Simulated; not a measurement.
**A series on the Cu3Au structure: ZrHg3, Hg3Mo, Hg3Pd: table of relaxed lattice constants and trends**

Wanted for a series on the Cu3Au structure: ZrHg3, Hg3Mo, Hg3Pd: a table of relaxed lattice constants and trends.

Computed with an electronic-structure code, driven from Python. Level of theory: DFT PBEsol, plane waves, PAW.

**1. Starting point**

ZrHg3 Pm-3m: Symmetry: Pm-3m, No. 221, cubic system. The conventional cell has a = 4.940 Å, b = 4.940 Å, c = 4.940 Å, α = 90.00°, β = 90.00°, γ = 90.00°. Zr (site symmetry m-3m) is surrounded by 12 Hg at 3.49 Å. Hg (site symmetry 4/mmm) has 4 Zr at 3.49 Å and 8 Hg at 3.49 Å as nearest neighbours.

Hg3Mo Pm-3m: Symmetry: Pm-3m, No. 221, cubic system. Conventional cell: a = 4.610 Å, b = 4.610 Å, c = 4.610 Å, α = 90.00°, β = 90.00°, γ = 90.00°. Around Mo (site symmetry m-3m) lie 12 Hg at 3.26 Å. Hg (site symmetry 4/mmm) is surrounded by 4 Mo at 3.26 Å and 8 Hg at 3.26 Å.

Hg3Pd Pm-3m: Symmetry: Pm-3m, No. 221, cubic system. Conventional cell: a = 4.360 Å, b = 4.360 Å, c = 4.360 Å, α = 90.00°, β = 90.00°, γ = 90.00°. Around Pd (site symmetry m-3m) lie 12 Hg at 3.08 Å. Around Hg (site symmetry 4/mmm) lie 4 Pd at 3.08 Å and 8 Hg at 3.08 Å.

No structure file is read: the coordinates are typed or built in the script.

**2. The script**

The input, run_series.py:

```python
"""Element substitution on the Cu3Au prototype."""

import warnings

import dft as az
import matplotlib.pyplot as plt
import numpy as np
from tabulate import tabulate


def cu3au(first, second, a):
    return (
        az.Lattice.cubic(a)
        .space_group(221)
        .atom(first, [0, 0, 0])
        .atom(second, [0, 0.5, 0.5])
    )


def compute(name, crystal, relax=True):
    calc = (
        crystal.calculation()
        .functional("pbesol")
        .basis(500)
        .kpoints(spacing=0.33)
        .occupations("fermi_dirac", width=0.1)
        .stress()
        .band_table()
    )
    if relax:
        calc = calc.relax(force_tolerance=0.01, max_steps=40, cell=True)
    return calc.run()

def bulk_modulus(name, outcome, step=0.01):
    # B = -V dP/dV from the pressures of two uniformly scaled cells, atoms held at their fractions
    pressure = []
    for factor in (1 - step, 1.0, 1 + step):
        cell = az.Crystal(lattice=az.Lattice.of(outcome.lattice.cell_ang * factor ** (1 / 3)))
        for site in outcome.report["lattice"]["sites"]:
            cell = cell.atom(site["symbol"], site["position_frac"])
        pressure.append(np.trace(compute(name, cell, relax=False).report["stress_gpa"]) / 3)
    slope, bend = (pressure[0] - pressure[2]) / (2 * step), abs(pressure[0] + pressure[2] - 2 * pressure[1])
    # a jump of mesh or basis between the cells shows as a kink: no modulus then
    return float(slope) if bend < 12 * step**2 * abs(slope) + 0.15 and abs(pressure[1]) < 1.5 else float("nan")


def volume_per_atom(outcome):
    return abs(np.linalg.det(outcome.lattice.cell_ang)) / len(outcome.lattice.sites)

# the lattice constants below are starting guesses
warnings.simplefilter("ignore", az.DeckWarning)

phases = {}
phases["ZrHg3"] = cu3au("Zr", "Hg", 4.94)
phases["Hg3Mo"] = cu3au("Mo", "Hg", 4.61)
phases["Hg3Pd"] = cu3au("Pd", "Hg", 4.36)

done = {}
for name, crystal in phases.items():
    try:
        done[name] = compute(name, crystal)
    except az.NonConvergedError as error:
        print(name, "did not converge:", str(error)[:120])

rows = [(name, float(np.linalg.norm(o.lattice.cell_ang[0])), volume_per_atom(o), bulk_modulus(name, o)) for name, o in done.items()]
print(tabulate(rows, headers=["compound", "a (A)", "V (A^3/atom)", "B (GPa)"], floatfmt=".4f", tablefmt="simple"))
plt.figure(figsize=(4.5, 3))
plt.bar([row[0] for row in rows], [row[2] for row in rows])
plt.ylabel("V (A^3/atom)")
plt.tight_layout()
plt.savefig("series.png", dpi=100)
```

**3. The input behind the calls**

The engine receives this input (first run):

```yaml
crystal:
  lattice:
    bravais: cubic
    a: 4.94
  space_group: 221
  atoms:
    - { symbol: Zr, position: [0.0, 0.0, 0.0] }
    - { symbol: Hg, position: [0.0, 0.5, 0.5] }
basis:
  ecutwfc: 500.0
kpoints:
  mp_grid:
    kspacing: 0.33
hamiltonian:
  xc: pbesol
scf:
  occupations:
    method: fermi_dirac
    width: 0.1
relax:
  f_tol: 0.01
  max_steps: 40
  cell: {}
output:
  stress: true
  eigenvalues: true
```

**4. Running it**

The run is started by

```
$ python run_series.py
```

Log:

```text
compound      a (A)    V (A^3/atom)    B (GPa)
----------  -------  --------------  ---------
ZrHg3        4.3669         20.8187   100.5680
Hg3Mo        4.2160         18.7351   134.5124
Hg3Pd        4.2349         18.9879    97.9048
```

It took 68 s on 1 thread of Arm Neoverse V2, shared host; peak memory 0.53 GiB.

Lines on the test bed's own set-up are left out of the output.

**5. The runs side by side**

The 12 runs, in the order started:

| run | kind of run | system | energy (eV/atom) | final volume (Å³/atom) | pressure (GPa) | SCF cycles in all | CPU time (s) |
| --- | --- | --- | --- | --- | --- | --- | --- |
| 1 | relaxation | ZrHg3 (4 atoms) | -11283.3496 | 20.82 | -0.01 | 48 | 22 |
| 2 | relaxation | Hg3Mo (4 atoms) | -11474.9716 | 18.74 | -0.01 | 39 | 15 |
| 3 | relaxation | Hg3Pd (4 atoms) | -11977.7082 | 18.99 | -0.02 | 36 | 13 |
| 4 | single point | ZrHg3 (4 atoms) | -11283.3670 | 20.61 | 0.82 | 7 | 1.7 |
| 5 | single point | ZrHg3 (4 atoms) | -11283.3673 | 20.82 | -0.22 | 7 | 1.6 |
| 6 | single point | ZrHg3 (4 atoms) | -11283.3664 | 21.03 | -1.19 | 7 | 1.7 |
| 7 | single point | Hg3Mo (4 atoms) | -11474.9708 | 18.55 | 1.38 | 7 | 1.6 |
| 8 | single point | Hg3Mo (4 atoms) | -11474.9716 | 18.74 | -0.01 | 7 | 1.5 |
| 9 | single point | Hg3Mo (4 atoms) | -11474.9709 | 18.92 | -1.31 | 7 | 1.6 |
| 10 | single point | Hg3Pd (4 atoms) | -11977.7077 | 18.80 | 1.00 | 7 | 1.7 |
| 11 | single point | Hg3Pd (4 atoms) | -11977.7082 | 18.99 | -0.02 | 7 | 1.6 |
| 12 | single point | Hg3Pd (4 atoms) | -11977.7076 | 19.18 | -0.96 | 7 | 1.6 |

Energies are free energies F = E - TS of the smeared occupations. Totals carry meaning only in balanced differences at one level of theory.

**6. How the relaxation of run 1 went**

The steps of the relaxation:

| step | E - E(step 1) (eV/cell) | largest force component (eV/Å) | pressure (GPa) | volume (Å³) |
| --- | --- | --- | --- | --- |
| 1 | 0.0000 | 0.0000 | -13.08 | 120.55 |
| 2 | -1.3356 | 0.0000 | -11.79 | 103.77 |
| 3 | -2.2149 | 0.0000 | -5.33 | 88.62 |
| 4 | -2.2371 | 0.0000 | 5.99 | 79.11 |
| 5 | -2.3105 | 0.0000 | 0.05 | 83.23 |
| 6 | -2.3105 | 0.0000 | 0.00 | 83.27 |
| 7 | -2.3094 | 0.0000 | -0.01 | 83.27 |

Step 1 is the start. Step 7 repeats the geometry before it on a plane-wave basis chosen anew for that cell, so its energy need not be comparable with the rows above.

|  | before | after | change |
| --- | --- | --- | --- |
| a (Å) | 4.940 | 4.367 | -11.6 % |
| b (Å) | 4.940 | 4.367 | -11.6 % |
| c (Å) | 4.940 | 4.367 | -11.6 % |
| volume (Å³/atom) | 30.14 | 20.82 | -30.9 % |
| shortest distance (Å) | 3.493 | 3.088 | -11.6 % |
| space group (0.01 Å) | Pm-3m | Pm-3m | same |

Forces and stress were held to the start's 48 operations: a distortion of lower symmetry was not tested.

**7. Path of the relaxation of run 3**

Relaxation path:

```
step  E - E(step 1) (eV/cell)  largest force component (eV/Å)  pressure (GPa)  volume (Å³)
   1                   0.0000                          0.0000           -6.31        82.88
   2                  -0.0482                          0.0000            7.82        71.20
   3                  -0.1480                          0.0000           -1.54        77.22
   4                  -0.1542                          0.0000           -0.28        76.16
   5                  -0.1544                          0.0000           -0.01        75.95
   6                  -0.1538                          0.0000           -0.02        75.95
```

Step 1 is the start. Step 6 repeats the geometry before it on a plane-wave basis chosen anew for that cell, so its energy need not be comparable with the rows above.

|  | before | after | change |
| --- | --- | --- | --- |
| a (Å) | 4.360 | 4.235 | -2.9 % |
| b (Å) | 4.360 | 4.235 | -2.9 % |
| c (Å) | 4.360 | 4.235 | -2.9 % |
| volume (Å³/atom) | 20.72 | 18.99 | -8.4 % |
| shortest distance (Å) | 3.083 | 2.995 | -2.9 % |
| space group (0.01 Å) | Pm-3m | Pm-3m | same |

The run keeps the 48 symmetry operations of the start, so it could not have lowered the symmetry.

**8. Results**

| quantity | value |
| --- | --- |
| runs compared | 12 |
| ZrHg3 (run 1): relaxed volume, space group | 20.82 Å³/atom, Pm-3m |
| Hg3Mo (run 2): relaxed volume, space group | 18.74 Å³/atom, Pm-3m |
| Hg3Pd (run 3): relaxed volume, space group | 18.99 Å³/atom, Pm-3m |

From smallest to largest: Hg3Mo (18.74 Å³), Hg3Pd (18.99 Å³) and ZrHg3 (20.82 Å³). The largest is 11 % above the smallest. In run 1, over 5 moves the cell shrank by 30.9 % in volume, and the space group stayed Pm-3m. In run 3, the volume shrank by 8.4 % over 4 moves, and the space group stayed Pm-3m. Reading the output:
- The run is spin-unpolarised.
- For the metals among these cells the mesh is coarse, so their volumes and pressures are rough.
- The bulk modulus is taken at fixed shape and positions, an upper value where these are free.
- Pressure is positive in compression.
- Spin-orbit coupling, which matters for elements this heavy, is left out.
- The cells are built on a prototype by substitution; a member may or may not take this structure in nature. Whether this is the phase that is stable at ambient conditions was not tested.
